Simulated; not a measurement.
# ZnSnN2: the cell at several levels of theory

Cell and atoms of ZnSnN2 as one 4-atom ordering (P4/mmm) on the rocksalt lattice are relaxed in turn with PBE and r2SCAN. This is a trial cell built on a prototype, not taken from a measured structure, and it needn't be the compound's ground state.

Program: an electronic-structure code. PAW datasets, plane waves, zero pressure. No spin polarisation. The prototype was imposed, so other structures may be more stable.

## (1) Starting point

This is the cell as the run starts from it, not yet at rest; its lengths are not the crystal's.

It is tetragonal, P4/mmm (No. 123); conventional cell a = 2.881 Å, c = 4.074 Å, 8.45 Å³ an atom. Zn has 6 N at 2.04 Å; N has 2 Zn at 2.04 Å and 4 Sn at 2.04 Å; Sn has 6 N at 2.04 Å; N has 2 Sn at 2.04 Å and 4 Zn at 2.04 Å.

Coordinates:

```
Zn N Sn
1.0
     2.88092    0.00000    0.00000
     0.00000    2.88092    0.00000
     0.00000    0.00000    4.07424
Zn N Sn
1 2 1
Direct
  0.00000 0.00000 0.00000
  0.00000 0.00000 0.50000
  0.50000 0.50000 0.00000
  0.50000 0.50000 0.50000
```

## (2) Relaxation with PBE

The input, input.yaml:

```yaml
crystal:
  lattice:
    - [2.8809220251, 0.0, 0.0]
    - [0.0, 2.8809220251, 0.0]
    - [0.0, 0.0, 4.074239]
  atoms:
    - { symbol: Zn, position: [0.0, 0.0, 0.0] }
    - { symbol: "N", position: [0.0, 0.0, 0.5] }
    - { symbol: Sn, position: [0.5, 0.5, 0.5] }
    - { symbol: "N", position: [0.5, 0.5, 0.0] }
kpoints:
  mp_grid: { grid: [8, 8, 6] }
hamiltonian:
  xc: pbe
scf:
  occupations: { method: fermi_dirac, width: 0.02 }
relax:
  f_tol: 0.005
  cell: {}
```

The log of the run:

```text
Warning: RAYON_NUM_THREADS=2 ignored (pool sized by the plan → 2); use --threads N
Engine: dft, aarch64-unknown-linux-gnu
Pseudopotentials: kind: paw
Pseudopotential: Zn, paw, valence charge 12, recommended cutoff 420 eV (normal), Zn.paw
Pseudopotential: N, paw, valence charge 5, recommended cutoff 420 eV (normal), N.paw
Pseudopotential: Sn, paw, valence charge 14, recommended cutoff 420 eV (normal), Sn.paw
Functional definition: PBE
  parameter kappa = 0.804
  parameter beta = 0.06672455060314922
  exchange = pbe_x(kappa = kappa, mu = beta*pi^2/3)
  correlation = pbe_c(beta = beta)
Crystal: 4 atoms, lattice volume = 33.815 Å³
Basis set: ecut = 420 eV, 673 PW (Γ), exchange–correlation on 40×40×60 points (8 copies of the dense FFT grid, shifted against one another)
Bands: 22, of which v1, the nominal top of the filled ones, is band 18 counted from 1 (17 counted from 0)
Symmetry: 16 space group operations
Space group: P4/mmm (ITA 123), of the structure as read, at distance tolerance 3.2e-5 Å
k-points: 60 of 384
Non-local potential: Zn, projectors of the file, l = 0: 2, l = 1: 2, l = 2: 3, l = 3: 1
Non-local potential: N, projectors of the file, l = 0: 2, l = 1: 2, l = 2: 1
Non-local potential: Sn, projectors of the file, l = 0: 2, l = 1: 2, l = 2: 2, l = 3: 2
PAW form: soft (Blöchl's): semilocal exchange-correlation on the pseudo side does not see the compensation charge
PAW one-centre angular grid: Zn, 590 points (default); XC on 64 Gauss nodes
PAW one-centre angular grid: N, 110 points (default); XC on 64 Gauss nodes
PAW one-centre angular grid: Sn, 590 points (default); XC on 64 Gauss nodes
Initial density: superposition of atomic densities (neutral atoms: chi_scale 0, normalization atom), corrected by the library's trained network
Initial wavefunctions: pseudopotential atomic-orbital guess
Functional: x = pbe(κ = 0.804, μ = 0.2195149727645171), c = pbe(β = 0.06672455060314922)
SCF iter   1: F=—  HF=-10106.542885 eV  |F-HF|=—  |Δ(HF+E_count)|=         —  Δρ=4.09e-3  dr2=4.92e-3  ethr=1.77e-3  ⟨swp⟩=6.2  Hψ=6297  notcnv=0
preconditioner: auto → none  [insulator: Δε(μ)=0.164 eV  Ē_g=18.059 eV  σ=0.020 eV  W_gap=0.97  n_scr=14 (ndim 8)  ℏωp=38.3 eV  f_vac=0.000  D(μ)=0.04/eV (n_scr^D=0)  ε∞_Penn≈5.5]
SCF iter   2: F=—  HF=-10106.541235 eV  |F-HF|=—  |Δ(HF+E_count)|=   1.65e-3  Δρ=1.89e-3  dr2=4.57e-4  ethr=1.37e-5  ⟨swp⟩=2.1  Hψ=3007  notcnv=0
SCF iter   3: F=—  HF=-10106.541296 eV  |F-HF|=—  |Δ(HF+E_count)|=   6.11e-5  Δρ=5.41e-4  dr2=3.32e-5  ethr=1.27e-6  ⟨swp⟩=2.2  Hψ=2327  notcnv=0
SCF iter   4: F=—  HF=-10106.541317 eV  |F-HF|=—  |Δ(HF+E_count)|=   2.17e-5  Δρ=2.42e-4  dr2=1.07e-5  ethr=9.23e-8  ⟨swp⟩=2.0  Hψ=1976  notcnv=0
SCF iter   5: F=—  HF=-10106.541311 eV  |F-HF|=—  |Δ(HF+E_count)|=   6.10e-6  Δρ=2.35e-5  dr2=5.13e-8  ethr=2.98e-8  ⟨swp⟩=2.0  Hψ=1942  notcnv=0
SCF iter   6: F=-10106.541311 eV  HF=-10106.541311 eV  |F-HF|=1.37e-9  |Δ(HF+E_count)|=   8.66e-9  Δρ=5.43e-6  dr2=4.23e-9  ethr=1.42e-10  ⟨swp⟩=5.0  Hψ=4976  notcnv=0
SCF 1 converged in 6 iterations: F = -10106.541311 eV  dr2 = 4.23e-9
relax step   1: F+E_penalty+E_count = -10106.54131128 eV  Δ(F+E_penalty+E_count) = +0.000e0 eV  max|allowed force component| = 1.992e-29 eV/Å  Δτ_max = 0.0000 Å  P = +105.781 GPa  Ω = 33.815 Å³  (6 SCF iters, dr2 threshold 1.00e-7 eV, accepted)
Crystal: 4 atoms, lattice volume = 38.729 Å³
Basis set: ecut = 420 eV, 727 PW (Γ), exchange–correlation on 40×40×60 points (8 copies of the dense FFT grid, shifted against one another)
Initial density: handed on by an earlier stage of this run
Initial wavefunctions: those handed on with the density
iter 1 solved again at ethr=1.67e-3 eV; its pass at ethr=3.10e-3 eV (dr2=6.00e-1 eV) is discarded
SCF iter   1: F=—  HF=-10108.834056 eV  |F-HF|=—  |Δ(HF+E_count)|=         —  Δρ=3.88e-2  dr2=6.04e-1  ethr=1.67e-3  ⟨swp⟩=1.0  Hψ=8584  notcnv=0
preconditioner: auto → none  [insulator: Δε(μ)=0.045 eV  Ē_g=16.906 eV  σ=0.020 eV  W_gap=0.51  n_scr=14 (ndim 8)  ℏωp=35.8 eV  f_vac=0.000  D(μ)=1.32/eV (n_scr^D=6)  ε∞_Penn≈5.5]
SCF iter   2: F=—  HF=-10108.692095 eV  |F-HF|=—  |Δ(HF+E_count)|=   1.42e-1  Δρ=1.30e-2  dr2=7.88e-2  ethr=1.67e-3  ⟨swp⟩=2.2  Hψ=2077  notcnv=0
SCF iter   3: F=—  HF=-10108.676949 eV  |F-HF|=—  |Δ(HF+E_count)|=   1.51e-2  Δρ=2.55e-3  dr2=1.85e-3  ethr=2.19e-4  ⟨swp⟩=2.2  Hψ=2401  notcnv=0
SCF iter   4: F=—  HF=-10108.677153 eV  |F-HF|=—  |Δ(HF+E_count)|=   2.04e-4  Δρ=1.67e-3  dr2=6.42e-4  ethr=5.13e-6  ⟨swp⟩=2.4  Hψ=2481  notcnv=0
SCF iter   5: F=—  HF=-10108.676789 eV  |F-HF|=—  |Δ(HF+E_count)|=   3.64e-4  Δρ=1.52e-4  dr2=4.43e-6  ethr=1.78e-6  ⟨swp⟩=2.0  Hψ=2069  notcnv=0
SCF iter   6: F=—  HF=-10108.676619 eV  |F-HF|=—  |Δ(HF+E_count)|=   1.71e-4  Δρ=4.67e-5  dr2=4.18e-7  ethr=1.11e-9  ⟨swp⟩=5.8  Hψ=5986  notcnv=0
SCF iter   7: F=-10108.676619 eV  HF=-10108.676619 eV  |F-HF|=7.67e-9  |Δ(HF+E_count)|=   8.41e-8  Δρ=6.08e-6  dr2=8.65e-9  ethr=1.11e-9  ⟨swp⟩=4.9  Hψ=5000  notcnv=0
SCF 2 converged in 7 iterations: F = -10108.676619 eV  dr2 = 8.65e-9
relax step   2: F+E_penalty+E_count = -10108.67661858 eV  Δ(F+E_penalty+E_count) = -2.135e0 eV  max|allowed force component| = 6.133e-29 eV/Å  Δτ_max = 0.0000 Å  P = +41.355 GPa  Ω = 38.729 Å³  energy of the carried Pulay correction = -2.738e-2 eV  (7 SCF iters, dr2 threshold 4.00e-7 eV, accepted)
Crystal: 4 atoms, lattice volume = 42.699 Å³
Basis set: ecut = 420 eV, 847 PW (Γ), exchange–correlation on 40×40×60 points (8 copies of the dense FFT grid, shifted against one another)
iter 1 solved again at ethr=7.77e-4 eV; its pass at ethr=3.10e-3 eV (dr2=2.80e-1 eV) is discarded
SCF iter   1: F=—  HF=-10109.388269 eV  |F-HF|=—  |Δ(HF+E_count)|=         —  Δρ=2.42e-2  dr2=2.83e-1  ethr=7.77e-4  ⟨swp⟩=1.0  Hψ=8563  notcnv=0
preconditioner: auto → Kerker (q_TF=auto, 2.652 Å⁻¹)  [metal: Δε(μ)=0.034 eV  Ē_g=16.084 eV  σ=0.020 eV  W_gap=0.40  n_scr=14 (ndim 8)  ℏωp=34.1 eV  f_vac=0.000  D(μ)=1.36/eV (n_scr^D=6)]
SCF iter   2: F=—  HF=-10109.328449 eV  |F-HF|=—  |Δ(HF+E_count)|=   5.98e-2  Δρ=1.18e-2  dr2=7.81e-2  ethr=7.77e-4  ⟨swp⟩=2.5  Hψ=1983  notcnv=0
SCF iter   3: F=—  HF=-10109.311196 eV  |F-HF|=—  |Δ(HF+E_count)|=   1.73e-2  Δρ=3.28e-3  dr2=5.53e-3  ethr=2.17e-4  ⟨swp⟩=2.2  Hψ=2233  notcnv=0
SCF iter   4: F=—  HF=-10109.310112 eV  |F-HF|=—  |Δ(HF+E_count)|=   1.08e-3  Δρ=1.88e-3  dr2=1.84e-3  ethr=1.54e-5  ⟨swp⟩=2.1  Hψ=2519  notcnv=0
SCF iter   5: F=—  HF=-10109.309401 eV  |F-HF|=—  |Δ(HF+E_count)|=   7.12e-4  Δρ=5.79e-4  dr2=3.26e-4  ethr=5.11e-6  ⟨swp⟩=2.0  Hψ=2209  notcnv=0
SCF iter   6: F=—  HF=-10109.308930 eV  |F-HF|=—  |Δ(HF+E_count)|=   4.71e-4  Δρ=3.06e-4  dr2=4.56e-5  ethr=9.04e-7  ⟨swp⟩=2.0  Hψ=2103  notcnv=0
SCF iter   7: F=—  HF=-10109.308918 eV  |F-HF|=—  |Δ(HF+E_count)|=   1.16e-5  Δρ=4.82e-5  dr2=1.52e-6  ethr=1.27e-7  ⟨swp⟩=2.0  Hψ=1989  notcnv=0
SCF iter   8: F=-10109.308918 eV  HF=-10109.308918 eV  |F-HF|=6.91e-9  |Δ(HF+E_count)|=   1.49e-7  Δρ=1.08e-5  dr2=3.35e-8  ethr=1.11e-9  ⟨swp⟩=5.6  Hψ=5606  notcnv=0
SCF 3 converged in 8 iterations: F = -10109.308918 eV  dr2 = 3.35e-8
relax step   3: F+E_penalty+E_count = -10109.30891825 eV  Δ(F+E_penalty+E_count) = -6.323e-1 eV  max|allowed force component| = 1.898e-28 eV/Å  Δτ_max = 0.0000 Å  P = +13.007 GPa  Ω = 42.699 Å³  energy of the carried Pulay correction = -4.695e-2 eV  (8 SCF iters, dr2 threshold 4.00e-7 eV, accepted)
[... from here on, the SCF cycles and remarks between the steps are left out ...]
relax step   4: F+E_penalty+E_count = -10109.38450578 eV  Δ(F+E_penalty+E_count) = -7.559e-2 eV  max|allowed force component| = 7.470e-30 eV/Å  Δτ_max = 0.0000 Å  P = -3.387 GPa  Ω = 45.942 Å³  energy of the carried Pulay correction = -6.150e-2 eV  (8 SCF iters, dr2 threshold 4.00e-7 eV, accepted)
relax step   5: F+E_penalty+E_count = -10109.39642285 eV  Δ(F+E_penalty+E_count) = -1.192e-2 eV  max|allowed force component| = 2.465e-30 eV/Å  Δτ_max = 0.0000 Å  P = -0.164 GPa  Ω = 45.209 Å³  energy of the carried Pulay correction = -5.831e-2 eV  (7 SCF iters, dr2 threshold 4.00e-7 eV, accepted)
relax step   6: F+E_penalty+E_count = -10109.39730282 eV  Δ(F+E_penalty+E_count) = -8.800e-4 eV  max|allowed force component| = 2.347e-29 eV/Å  Δτ_max = 0.0000 Å  P = -0.107 GPa  Ω = 45.201 Å³  energy of the carried Pulay correction = -5.827e-2 eV  (6 SCF iters, dr2 threshold 4.00e-7 eV, accepted)
relax step   7: F+E_penalty+E_count = -10109.39784284 eV  Δ(F+E_penalty+E_count) = -5.400e-4 eV  max|allowed force component| = 1.151e-28 eV/Å  Δτ_max = 0.0000 Å  P = +0.015 GPa  Ω = 45.184 Å³  energy of the carried Pulay correction = -5.818e-2 eV  (6 SCF iters, dr2 threshold 4.00e-7 eV, accepted)
relax step   8: F+E_penalty+E_count = -10109.56302968 eV  Δ(F+E_penalty+E_count) = -1.652e-1 eV  max|allowed force component| = 6.636e-29 eV/Å  Δτ_max = 0.0000 Å  P = +3.511 GPa  Ω = 45.184 Å³  stress off target by 3.87e0 GPa  SCF on the basis re-selected at this cell (its energy is not comparable with the rows above)  (9 SCF iters)
relax step   9: F+E_penalty+E_count = -10109.57079553 eV  Δ(F+E_penalty+E_count) = -7.766e-3 eV  max|allowed force component| = 2.337e-28 eV/Å  Δτ_max = 0.0000 Å  P = +0.375 GPa  Ω = 46.012 Å³  energy of the carried Pulay correction = -3.313e-3 eV  (6 SCF iters, dr2 threshold 4.00e-7 eV, accepted)
relax step  10: F+E_penalty+E_count = -10109.57058912 eV  Δ(F+E_penalty+E_count) = +2.064e-4 eV  max|allowed force component| = 2.465e-30 eV/Å  Δτ_max = 0.0000 Å  P = -0.075 GPa  Ω = 46.157 Å³  energy of the carried Pulay correction = -3.902e-3 eV  (6 SCF iters, dr2 threshold 4.00e-7 eV, accepted)
relax step  11: F+E_penalty+E_count = -10109.57067816 eV  Δ(F+E_penalty+E_count) = -8.904e-5 eV  max|allowed force component| = 6.557e-30 eV/Å  Δτ_max = 0.0000 Å  P = -0.002 GPa  Ω = 46.138 Å³  energy of the carried Pulay correction = -3.819e-3 eV  (6 SCF iters, dr2 threshold 2.94e-8 eV, accepted)
relax step  12: F+E_penalty+E_count = -10109.57450393 eV  Δ(F+E_penalty+E_count) = -3.826e-3 eV  max|allowed force component| = 7.248e-30 eV/Å  Δτ_max = 0.0000 Å  P = -0.016 GPa  Ω = 46.138 Å³  stress off target by 5.84e-2 GPa  SCF on the basis re-selected at this cell (its energy is not comparable with the rows above)  (7 SCF iters)
relax step  13: F+E_penalty+E_count = -10109.57451947 eV  Δ(F+E_penalty+E_count) = -1.554e-5 eV  max|allowed force component| = 3.925e-29 eV/Å  Δτ_max = 0.0000 Å  P = +0.000 GPa  Ω = 46.136 Å³  energy of the carried Pulay correction = +1.241e-5 eV  (6 SCF iters, dr2 threshold 8.52e-9 eV, accepted)
iter 1 solved again at ethr=5.20e-8 eV; its pass at ethr=3.10e-3 eV (dr2=1.87e-5 eV) is discarded
SCF iter   1: F=—  HF=-10109.574526 eV  |F-HF|=—  |Δ(HF+E_count)|=         —  Δρ=2.35e-6  dr2=6.22e-10  ethr=5.20e-8  ⟨swp⟩=3.3  Hψ=9770  notcnv=0
eigensolver tolerance schedule: the retry pair's looser diagonalisation over-reported the residual by 30101.86 of it (diagonalisation noise at 1.02 of the residual, at the tolerance the schedule requests for it); recorded, not acted on — ethr = c·dr2/N_el stays at c = 1.0e-1
preconditioner: auto → Kerker (q_TF=auto, 2.618 Å⁻¹)  [metal: Δε(μ)=0.018 eV  Ē_g=15.483 eV  σ=0.020 eV  W_gap=0.21  n_scr=14 (ndim 8)  ℏωp=32.8 eV  f_vac=0.000  D(μ)=1.39/eV (n_scr^D=6)]
SCF iter   2: F=—  HF=-10109.574506 eV  |F-HF|=—  |Δ(HF+E_count)|=   2.05e-5  Δρ=1.26e-6  dr2=1.73e-10  ethr=1.73e-12  ⟨swp⟩=4.0  Hψ=3751  notcnv=0
SCF iter   3: F=—  HF=-10109.574506 eV  |F-HF|=—  |Δ(HF+E_count)|=  1.49e-10  Δρ=9.24e-7  dr2=9.95e-11  ethr=1.00e-12  ⟨swp⟩=1.0  Hψ=1320  notcnv=0
iter 4 did not close the SCF: its close was put off for the readings that it lacked (scf_convergence_deferred on its scf_iter line)
SCF iter   4: F=-10109.574506 eV  HF=-10109.574506 eV  |F-HF|=1.82e-11  |Δ(HF+E_count)|=  1.73e-10  Δρ=2.47e-7  dr2=2.01e-11  ethr=1.00e-12  ⟨swp⟩=1.0  Hψ=1320  notcnv=0
iter 5 did not close the SCF: its close was put off for the readings that it lacked (scf_convergence_deferred on its scf_iter line)
SCF iter   5: F=-10109.574506 eV  HF=-10109.574506 eV  |F-HF|=7.28e-12  |Δ(HF+E_count)|=  1.82e-12  Δρ=8.90e-8  dr2=3.86e-12  ethr=1.00e-12  ⟨swp⟩=1.0  Hψ=1320  notcnv=0
iter 6 did not close the SCF: its close was put off for the readings that it lacked (scf_convergence_deferred on its scf_iter line)
SCF iter   6: F=-10109.574506 eV  HF=-10109.574506 eV  |F-HF|=5.46e-12  |Δ(HF+E_count)|=  1.82e-12  Δρ=3.77e-8  dr2=9.58e-13  ethr=1.00e-12  ⟨swp⟩=1.0  Hψ=1320  notcnv=0
iter 7 did not close the SCF: its close was put off for the readings that it lacked (scf_convergence_deferred on its scf_iter line)
SCF iter   7: F=-10109.574506 eV  HF=-10109.574506 eV  |F-HF|=1.82e-12  |Δ(HF+E_count)|=    0.00e0  Δρ=1.35e-8  dr2=4.09e-14  ethr=1.00e-12  ⟨swp⟩=1.0  Hψ=1320  notcnv=0
SCF iter   8: F=-10109.574506 eV  HF=-10109.574506 eV  |F-HF|=3.64e-12  |Δ(HF+E_count)|=  5.46e-12  Δρ=9.11e-9  dr2=1.21e-14  ethr=1.00e-12  ⟨swp⟩=2.1  Hψ=3478  notcnv=0
SCF 14 converged in 8 iterations: F = -10109.574506 eV  dr2 = 1.21e-14
relax step  14: F+E_penalty+E_count = -10109.57450594 eV  Δ(F+E_penalty+E_count) = +1.353e-5 eV  max|allowed force component| = 4.240e-29 eV/Å  Δτ_max = 0.0000 Å  P = +0.000 GPa  Ω = 46.136 Å³  stress off target by 1.42e-3 GPa  SCF on the basis re-selected at this cell (its energy is not comparable with the rows above)  (8 SCF iters)
basis re-selected at this cell: Δ(F+E_penalty+E_count) = +1.353e-5 eV, ΔP = -0.000 GPa vs the last step (what re-selecting the basis moved, of the pressure what is left beyond the Pulay correction that the steps carried, after the strain that the cell walked since its last selection, with what the two solves' SCF thresholds leave and, on support functions, any second-order correction that the steps lacked; it is no measure of the basis error at this ecutwfc). This SCF's stress stands 1.42e-3 GPa from its target on what of the cell is left free (relax.cell.stress_tol is 5.00e-2 GPa) and its largest allowed force component is 4.24e-29 eV/Å (relax.f_tol is 5.00e-3 eV/Å): within both
SCF converged after 8 iterations
Free energy (F): -10109.574506 eV
Harris-Foulkes:  -10109.574506 eV  (|F-HF|=3.64e-12)
Internal energy: -10109.572759 eV  (E = F + TS)
E sigma→0 (E₀):  -10109.573632 eV
Entropy (-TS):   -0.001747 eV (-0.437 meV/atom)
Fermi energy:    12.856974 eV
--- Per-component energies (eV) ---
  E_band       = 85.145890
  E_kinetic    = 576.964536
  E_local      = -2349.974895  (includes V_loc(G=0)·N_el)
  E_nonlocal   = 679.136561
  E_hartree    = 1141.576893
  E_xc         = -637.504308
  E_vxc        = -298.451420  (∫ρ·V_xc dr)
  E_paw        = -6228.128449  (= ΣΔE_a)
  E_vpaw       = -805.682516  (= ΣTr[D̂ρ^β])
  E_aug_tail   = -0.000162  (compensation charges beyond the density's cutoff)
  E_ewald      = -3291.642935
  E_smearing   = -0.001747  (= −TS)
  E_closure    = 0.000000  (closes the sum)
  Σ components = -10109.574506   (vs F -10109.574506, Δ=0.00e0)
--- Forces (eV/Å), atoms counted from 1 ---
  atom   1  Zn     0.00000000     0.00000000     0.00000000
  atom   2  N      0.00000000     0.00000000     0.00000000
  atom   3  Sn    -0.00000000    -0.00000000     0.00000000
  atom   4  N     -0.00000000    -0.00000000     0.00000000
  max |Σ_I F_I| component: 8.28e-29 eV/Å
--- Stress (GPa, compression-positive) ---
        0.001357       0.000000       0.000000
        0.000000       0.001357       0.000000
        0.000000       0.000000      -0.001424
  P = ⅓ Tr σ = 0.0004 GPa (0.004 kbar)
--- Relaxed structure (11 steps of the walk, 11 accepted, 3 SCFs on fresh bases) ---
  F+E_penalty+E_count = -10109.57450594 eV   max|allowed force component| = 4.240e-29 eV/Å   (the final SCF, on the basis selected at the relaxed cell)
  cell:  # Å, volume = 46.1364 Å³
    - [3.2428433387791973, -6.849829320698578e-34, 0.0]
    - [-6.849829320698578e-34, 3.2428433387791973, 0.0]
    - [0.0, 0.0, 4.38724189975743]
  atoms:
    - { symbol: Zn, position: [1.592937922521842e-35, 5.147557589468029e-85, 0.0] }
    - { symbol: N, position: [2.428577488434939e-35, -4.178197829565487e-36, 0.5000000000000001] }
    - { symbol: Sn, position: [0.5000000000000001, 0.5000000000000001, 0.5000000000000001] }
    - { symbol: N, position: [0.5000000000000001, 0.5000000000000001, 0.0] }
```

It took 20 s on 2 threads of an Arm CPU, shared host; peak memory 0.38 GiB.

Ionic steps:

| step | energy change (meV/atom) | largest force (eV/Å) | pressure (GPa) | volume (Å³/atom) |
| --- | --- | --- | --- | --- |
| 1 | 0.0 | 0.0000 | 105.78 | 8.454 |
| 2 | -533.8 | 0.0000 | 41.35 | 9.682 |
| 3 | -691.9 | 0.0000 | 13.01 | 10.675 |
| 4 | -710.8 | 0.0000 | -3.39 | 11.486 |
| 5 | -713.8 | 0.0000 | -0.16 | 11.302 |
| 6 | -714.0 | 0.0000 | -0.11 | 11.300 |
| 7 | -714.1 | 0.0000 | 0.02 | 11.296 |
| 8 | -755.4 | 0.0000 | 3.51 | 11.296 |
| 9 | -757.4 | 0.0000 | 0.37 | 11.503 |
| 10 | -757.3 | 0.0000 | -0.08 | 11.539 |
| 11 | -757.3 | 0.0000 | 0.00 | 11.535 |
| 12 | -758.3 | 0.0000 | -0.02 | 11.535 |
| 13 | -758.3 | 0.0000 | 0.00 | 11.534 |
| 14 | -758.3 | 0.0000 | 0.00 | 11.534 |

Steps 8, 12 solve the same cell on a plane-wave basis chosen anew, so the energy can jump there without a move.

The table lists every geometry solved, with passes on a fresh basis, whose energies don't compare exactly with the rows above.

```
                       before   after    change
                a (Å)   2.881   3.243  +12.56 %
                c (Å)   4.074   4.387   +7.68 %
     volume (Å³/atom)   8.454  11.534  +36.44 %
shortest distance (Å)   2.037   2.194   +7.68 %
          space group  P4/mmm  P4/mmm      same
```

(Part 1 of 2 ends here.)
